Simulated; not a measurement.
# Al2InN3: a trial structure relaxed, part 3 of 4

Where does this trial cell of Al2InN3 go when cell and atoms are let free?

DFT PBE, scalar-relativistic, plane waves, PAW.

## Step 5: Another rough relaxation

The end of the coarse run is made exact in the group found at a tolerance of 0.06 Å and reduced to its primitive cell. The moments had died out, so spin is switched off.

Input file input.yaml:

```yaml
crystal:
  lattice:
    - [4.7773410873, 0.0, 0.0]
    - [-2.3886705436, 4.1372987441, 0.0]
    - [0.0, 0.0, 3.7583693569]
  atoms:
    - { symbol: Al, position: [0.3333333333, 0.6666666667, 0.1657999335] }
    - { symbol: Al, position: [0.6666666667, 0.3333333333, 0.8342000665] }
    - { symbol: In, position: [0.0, 0.0, 0.5] }
    - { symbol: "N", position: [0.3333333333, 0.6666666667, 0.6709356399] }
    - { symbol: "N", position: [0.6666666667, 0.3333333333, 0.3290643601] }
    - { symbol: "N", position: [0.0, 0.0, 0.0] }
basis:
  ecutwfc: 420
kpoints:
  mp_grid: { grid: [6, 6, 4] }
hamiltonian:
  xc: pbe
scf:
  occupations: { method: gaussian, width: 0.1 }
  lower_state_search: "off"
output:
  forces: true
  stress: true
  eigenvalues: true
relax:
  adjacent_minimum: "off"
  f_tol: 0.04
  max_steps: 70
  cell: { stress_tol: 0.4 }
```

On the command line:

```console
$ dft run input.yaml --threads 1 --pin off --max-ram 2560MiB --backend cpu --events-out ev --progress --plain --runs-dir out
```

Log:

```text
Warning: RAYON_NUM_THREADS=1 ignored (pool sized by the plan → 1); use --threads N
Engine: dft, x86_64-unknown-linux-gnu
Pseudopotentials: kind: paw
Pseudopotential: Al, paw, valence charge 3, recommended cutoff 420 eV (normal), Al.paw
Pseudopotential: In, paw, valence charge 13, recommended cutoff 420 eV (normal), In.paw
Pseudopotential: N, paw, valence charge 5, recommended cutoff 420 eV (normal), N.paw
Functional definition: PBE
  parameter kappa = 0.804
  parameter beta = 0.06672455060314922
  exchange = pbe_x(kappa = kappa, mu = beta*pi^2/3)
  correlation = pbe_c(beta = beta)
Crystal: 6 atoms, lattice volume = 74.285 Å³
Basis set: ecut = 420 eV, 1423 PW (Γ), exchange–correlation on 64×64×54 points (8 copies of the dense FFT grid, shifted against one another)
Bands: 23, of which v1, the nominal top of the filled ones, is band 17 counted from 1 (16 counted from 0)
Symmetry: 12 space group operations
Space group: P-3m1 (ITA 164), of the structure as read, at distance tolerance 4.2e-5 Å
k-points: 24 of 144
Non-local potential: Al, projectors of the file, l = 0: 2, l = 1: 2, l = 2: 1
Non-local potential: In, projectors of the file, l = 0: 2, l = 1: 2, l = 2: 2, l = 3: 2
Non-local potential: N, projectors of the file, l = 0: 2, l = 1: 2, l = 2: 1
PAW form: soft (Blöchl's): semilocal exchange-correlation on the pseudo side does not see the compensation charge
PAW one-centre angular grid: Al, 110 points (default); XC on 64 Gauss nodes
PAW one-centre angular grid: In, 590 points (default); XC on 64 Gauss nodes
PAW one-centre angular grid: N, 110 points (default); XC on 64 Gauss nodes
Initial density: superposition of atomic densities (neutral atoms: chi_scale 0, normalization atom), corrected by the library's trained network
Initial wavefunctions: pseudopotential atomic-orbital guess
Functional: x = pbe(κ = 0.804, μ = 0.2195149727645171), c = pbe(β = 0.06672455060314922)
SCF iter   1: F=—  HF=-7821.624733 eV  |F-HF|=—  |Δ(HF+E_count)|=         —  Δρ=3.90e-3  dr2=1.15e-2  ethr=1.77e-3  ⟨swp⟩=6.8  Hψ=2764  notcnv=0
preconditioner: auto → Resta (q_TF=auto, 2.395 Å⁻¹)  ε∞=5.1  [insulator: Δε(μ)=0.785 eV  Ē_g=12.417 eV  σ=0.100 eV  W_gap=0.87  n_scr=20 (ndim 8)  ℏωp=25.1 eV  f_vac=0.000  D(μ)=0.38/eV (n_scr^D=0)  ε∞_Penn≈5.1]
SCF iter   2: F=—  HF=-7821.623247 eV  |F-HF|=—  |Δ(HF+E_count)|=   1.49e-3  Δρ=1.89e-3  dr2=2.79e-3  ethr=3.38e-5  ⟨swp⟩=1.6  Hψ=801  notcnv=0
SCF iter   3: F=—  HF=-7821.622955 eV  |F-HF|=—  |Δ(HF+E_count)|=   2.92e-4  Δρ=3.24e-4  dr2=5.02e-5  ethr=8.20e-6  ⟨swp⟩=2.3  Hψ=816  notcnv=0
SCF iter   4: F=—  HF=-7821.623526 eV  |F-HF|=—  |Δ(HF+E_count)|=   5.71e-4  Δρ=8.07e-5  dr2=4.48e-6  ethr=1.48e-7  ⟨swp⟩=2.6  Hψ=903  notcnv=0
SCF iter   5: F=—  HF=-7821.623526 eV  |F-HF|=—  |Δ(HF+E_count)|=   1.99e-7  Δρ=1.49e-5  dr2=1.62e-7  ethr=1.32e-8  ⟨swp⟩=2.5  Hψ=921  notcnv=0
SCF iter   6: F=-7821.623527 eV  HF=-7821.623527 eV  |F-HF|=2.35e-9  |Δ(HF+E_count)|=   3.11e-8  Δρ=3.36e-6  dr2=8.17e-9  ethr=2.94e-10  ⟨swp⟩=8.1  Hψ=2492  notcnv=0
SCF 1 converged in 6 iterations: F = -7821.623527 eV  dr2 = 8.17e-9
relax step   1: F+E_penalty+E_count = -7821.62352651 eV  Δ(F+E_penalty+E_count) = +0.000e0 eV  max|allowed force component| = 6.054e-3 eV/Å  Δτ_max = 0.0000 Å  P = -0.279 GPa  Ω = 74.285 Å³  (6 SCF iters, dr2 threshold 1.00e-7 eV, accepted)
Crystal: 6 atoms, lattice volume = 74.005 Å³
Initial density: handed on by an earlier stage of this run
Initial wavefunctions: those handed on with the density
iter 1 solved again at ethr=4.82e-7 eV; its pass at ethr=3.10e-3 eV (dr2=1.64e-4 eV) is discarded
SCF iter   1: F=—  HF=-7821.623954 eV  |F-HF|=—  |Δ(HF+E_count)|=         —  Δρ=4.44e-4  dr2=1.73e-4  ethr=4.82e-7  ⟨swp⟩=2.0  Hψ=2948  notcnv=0
preconditioner: auto → Resta (q_TF=auto, 2.397 Å⁻¹)  ε∞=5.1  [insulator: Δε(μ)=0.829 eV  Ē_g=12.429 eV  σ=0.100 eV  W_gap=0.87  n_scr=20 (ndim 8)  ℏωp=25.2 eV  f_vac=0.000  D(μ)=0.38/eV (n_scr^D=0)  ε∞_Penn≈5.1]
SCF iter   2: F=—  HF=-7821.624475 eV  |F-HF|=—  |Δ(HF+E_count)|=   5.20e-4  Δρ=1.99e-4  dr2=3.71e-5  ethr=4.82e-7  ⟨swp⟩=2.0  Hψ=756  notcnv=0
SCF iter   3: F=—  HF=-7821.624466 eV  |F-HF|=—  |Δ(HF+E_count)|=   8.68e-6  Δρ=3.34e-5  dr2=7.76e-7  ethr=1.09e-7  ⟨swp⟩=2.1  Hψ=734  notcnv=0
iter 4 did not close the SCF: its close was put off for the readings that it lacked (scf_convergence_deferred on its scf_iter line)
SCF iter   4: F=-7821.624466 eV  HF=-7821.624466 eV  |F-HF|=4.26e-9  |Δ(HF+E_count)|=   1.55e-7  Δρ=4.13e-6  dr2=1.06e-8  ethr=2.28e-9  ⟨swp⟩=2.7  Hψ=856  notcnv=0
iter 5 did not close the SCF: its close was put off for the readings that it lacked (scf_convergence_deferred on its scf_iter line)
SCF iter   5: F=-7821.624466 eV  HF=-7821.624466 eV  |F-HF|=4.45e-10  |Δ(HF+E_count)|=   1.16e-9  Δρ=1.16e-6  dr2=8.69e-10  ethr=3.12e-11  ⟨swp⟩=2.1  Hψ=928  notcnv=0
SCF iter   6: F=-7821.624466 eV  HF=-7821.624466 eV  |F-HF|=2.09e-11  |Δ(HF+E_count)|=  1.83e-10  Δρ=2.79e-7  dr2=4.52e-11  ethr=2.56e-12  ⟨swp⟩=1.2  Hψ=1682  notcnv=0
SCF 2 converged in 6 iterations: F = -7821.624466 eV  dr2 = 4.52e-11
relax step   2: F+E_penalty+E_count = -7821.62446604 eV  Δ(F+E_penalty+E_count) = -9.395e-4 eV  max|allowed force component| = 7.766e-3 eV/Å  Δτ_max = 0.0019 Å  P = +0.077 GPa  Ω = 74.005 Å³  energy of the carried Pulay correction = +8.070e-4 eV  (6 SCF iters, dr2 threshold 4.93e-7 eV, accepted)
Initial wavefunctions: pseudopotential atomic-orbital guess (no wavefunctions were taken with the density)
iter 1 solved again at ethr=8.28e-8 eV; its pass at ethr=3.10e-3 eV (dr2=2.82e-5 eV) is discarded
SCF iter   1: F=—  HF=-7821.622926 eV  |F-HF|=—  |Δ(HF+E_count)|=         —  Δρ=2.76e-5  dr2=1.10e-7  ethr=8.28e-8  ⟨swp⟩=3.2  Hψ=4329  notcnv=0
preconditioner: auto → Resta (q_TF=auto, 2.397 Å⁻¹)  ε∞=5.1  [insulator: Δε(μ)=0.822 eV  Ē_g=12.427 eV  σ=0.100 eV  W_gap=0.87  n_scr=20 (ndim 8)  ℏωp=25.2 eV  f_vac=0.000  D(μ)=0.38/eV (n_scr^D=0)  ε∞_Penn≈5.1]
SCF iter   2: F=—  HF=-7821.623484 eV  |F-HF|=—  |Δ(HF+E_count)|=   5.59e-4  Δρ=1.29e-5  dr2=1.77e-8  ethr=3.24e-10  ⟨swp⟩=3.0  Hψ=1072  notcnv=0
SCF iter   3: F=—  HF=-7821.623485 eV  |F-HF|=—  |Δ(HF+E_count)|=   5.13e-8  Δρ=5.68e-6  dr2=4.09e-9  ethr=5.20e-11  ⟨swp⟩=2.6  Hψ=962  notcnv=0
iter 4 did not close the SCF: its close was put off for the readings that it lacked (scf_convergence_deferred on its scf_iter line)
SCF iter   4: F=-7821.623485 eV  HF=-7821.623485 eV  |F-HF|=1.03e-9  |Δ(HF+E_count)|=   1.14e-8  Δρ=1.85e-6  dr2=4.68e-10  ethr=1.20e-11  ⟨swp⟩=2.6  Hψ=863  notcnv=0
iter 5 did not close the SCF: its close was put off for the readings that it lacked (scf_convergence_deferred on its scf_iter line)
SCF iter   5: F=-7821.623485 eV  HF=-7821.623485 eV  |F-HF|=3.37e-11  |Δ(HF+E_count)|=   1.08e-9  Δρ=4.37e-7  dr2=3.86e-11  ethr=1.38e-12  ⟨swp⟩=2.5  Hψ=888  notcnv=0
SCF iter   6: F=-7821.623485 eV  HF=-7821.623485 eV  |F-HF|=1.82e-12  |Δ(HF+E_count)|=  4.00e-11  Δρ=1.24e-7  dr2=3.74e-12  ethr=1.00e-12  ⟨swp⟩=1.8  Hψ=1424  notcnv=0
SCF 3 converged in 6 iterations: F = -7821.623485 eV  dr2 = 3.74e-12
relax step   3: F+E_penalty+E_count = -7821.62348453 eV  Δ(F+E_penalty+E_count) = +9.815e-4 eV  max|allowed force component| = 7.701e-3 eV/Å  Δτ_max = 0.0000 Å  P = +0.061 GPa  Ω = 74.005 Å³  stress off target by 1.33e-1 GPa  SCF on the basis re-selected at this cell (its energy is not comparable with the rows above)  (6 SCF iters)
basis re-selected at this cell: Δ(F+E_penalty+E_count) = +9.815e-4 eV, ΔP = -0.017 GPa vs the last step (what re-selecting the basis moved, of the pressure what is left beyond the Pulay correction that the steps carried, after the strain that the cell walked since its last selection, with what the two solves' SCF thresholds leave and, on support functions, any second-order correction that the steps lacked; it is no measure of the basis error at this ecutwfc). This SCF's stress stands 1.33e-1 GPa from its target on what of the cell is left free (relax.cell.stress_tol is 4.00e-1 GPa) and its largest allowed force component is 7.70e-3 eV/Å (relax.f_tol is 4.00e-2 eV/Å): within both
SCF converged after 6 iterations
Free energy (F): -7821.623485 eV
Harris-Foulkes:  -7821.623485 eV  (|F-HF|=1.82e-12)
Internal energy: -7821.621593 eV  (E = F + TS)
E sigma→0 (E₀):  -7821.622539 eV
Entropy (-TS):   -0.001892 eV (-0.315 meV/atom)
Fermi energy:    9.402328 eV
--- Per-component energies (eV) ---
  E_band       = 29.172159
  E_kinetic    = 679.698682
  E_local      = -1881.774255  (includes V_loc(G=0)·N_el)
  E_nonlocal   = 525.498198
  E_hartree    = 730.403862
  E_xc         = -474.035004
  E_vxc        = -385.387638  (∫ρ·V_xc dr)
  E_paw        = -5472.134586  (= ΣΔE_a)
  E_vpaw       = -369.670840  (= ΣTr[D̂ρ^β])
  E_aug_tail   = 0.000295  (compensation charges beyond the density's cutoff)
  E_ewald      = -1929.278784
  E_smearing   = -0.001892  (= −TS)
  E_closure    = 0.000000  (closes the sum)
  Σ components = -7821.623485   (vs F -7821.623485, Δ=0.00e0)
--- Forces (eV/Å), atoms counted from 1 ---
  atom   1  Al    -0.00000000     0.00000000    -0.00223289
  atom   2  Al    -0.00000000    -0.00000000     0.00223289
  atom   3  In     0.00000000     0.00000000     0.00000000
  atom   4  N     -0.00000000    -0.00000000    -0.00770056
  atom   5  N      0.00000000     0.00000000     0.00770056
  atom   6  N     -0.00000000     0.00000000     0.00000000
  max |Σ_I F_I| component: 8.67e-19 eV/Å
--- Stress (GPa, compression-positive) ---
        0.024782       0.000000       0.000000
       -0.000000       0.024782       0.000000
        0.000000       0.000000       0.132670
  P = ⅓ Tr σ = 0.0607 GPa (0.607 kbar)
--- Band table (eV; the first three rows and the last of 24) ---
  k-point 0: bands = ["-7.9385", "-5.7236", "-5.1592", "-5.1592", "-5.0283", "-5.0283", "-3.6757", "-1.3963", "4.6498", "4.7350", "5.1103", "5.1103", "5.5554", "5.5554", "6.0625", "8.8481", "9.3223", "9.3223", "11.7292", "12.3293", "14.5256", "14.5256", "14.7753"]
  k-point 1: bands = ["-7.2977", "-5.4802", "-5.1693", "-5.1693", "-5.1011", "-5.1011", "-3.7174", "-2.4784", "2.9909", "4.2845", "5.3770", "5.7740", "5.7740", "5.9682", "5.9682", "8.7972", "8.7972", "11.0312", "11.8271", "11.8271", "13.1584", "14.2835", "16.1066"]
  k-point 2: bands = ["-6.0610", "-5.2230", "-5.2230", "-5.1268", "-5.1268", "-5.0622", "-4.7456", "-3.3529", "2.7480", "2.8768", "5.1496", "6.5545", "6.5545", "7.0813", "7.0813", "7.6413", "7.6413", "10.2014", "10.2014", "12.7293", "14.2540", "15.8233", "15.8233"]
  k-point 23: bands = ["-6.0253", "-5.2726", "-5.2726", "-5.2172", "-5.2172", "-4.6187", "-3.9786", "-3.9786", "2.0480", "2.4446", "2.4446", "7.2771", "7.2771", "7.4848", "7.8847", "7.9197", "7.9197", "12.7354", "12.8603", "12.8603", "13.8576", "13.8576", "15.5982"]
--- Relaxed structure (2 steps of the walk, 2 accepted, 1 SCFs on fresh bases) ---
  F+E_penalty+E_count = -7821.62348453 eV   max|allowed force component| = 7.701e-3 eV/Å   (the final SCF, on the basis selected at the relaxed cell)
  cell:  # Å, volume = 74.0054 Å³
    - [4.768996028282563, -2.8817044787507195e-11, -3.0991480265144843e-19]
    - [-2.3844980141163252, 4.1300717110542, 4.81482486096809e-34]
    - [-2.4381225377474594e-19, -1.407650703466151e-19, 3.757327081942073]
  atoms:
    - { symbol: Al, position: [0.3333333333333333, 0.6666666666666667, 0.16630591869427486] }
    - { symbol: Al, position: [0.6666666666666666, 0.3333333333333333, 0.8336940813057252] }
    - { symbol: In, position: [0.0, 0.0, 0.5] }
    - { symbol: N, position: [0.3333333333333333, 0.6666666666666667, 0.6714191470339794] }
    - { symbol: N, position: [0.6666666666666666, 0.3333333333333333, 0.32858085296602063] }
    - { symbol: N, position: [2.9049453219618744e-36, 1.050617119350562e-36, 0.0] }
```

Wall time 11 s (1 thread of AMD EPYC (Zen 3), shared host); peak memory 0.39 GiB.

The steps of the relaxation:

```csv
step,energy from step 1 (eV/cell),largest force component (eV/Å),pressure (GPa),volume (Å³)
1,0.0000,0.0061,-0.28,74.29
2,-0.0009,0.0078,0.08,74.01
3,0.0000,0.0077,0.06,74.01
```

Step 1 is the start. Step 3 repeats the geometry before it on a plane-wave basis chosen anew for that cell, so its energy need not be comparable with the rows above.

|  | before | after | change |
| --- | --- | --- | --- |
| a (Å) | 4.777 | 4.769 | -0.2 % |
| b (Å) | 4.777 | 4.769 | -0.2 % |
| c (Å) | 3.758 | 3.757 | 0.0 % |
| volume (Å³/atom) | 12.38 | 12.33 | -0.4 % |
| shortest distance (Å) | 1.860 | 1.859 | 0.0 % |
| space group (0.01 Å) | P-3m1 | P-3m1 | same |

Forces and stress were held to the start's 12 operations: a distortion of lower symmetry was not tested.

[end of part 3 of 4]
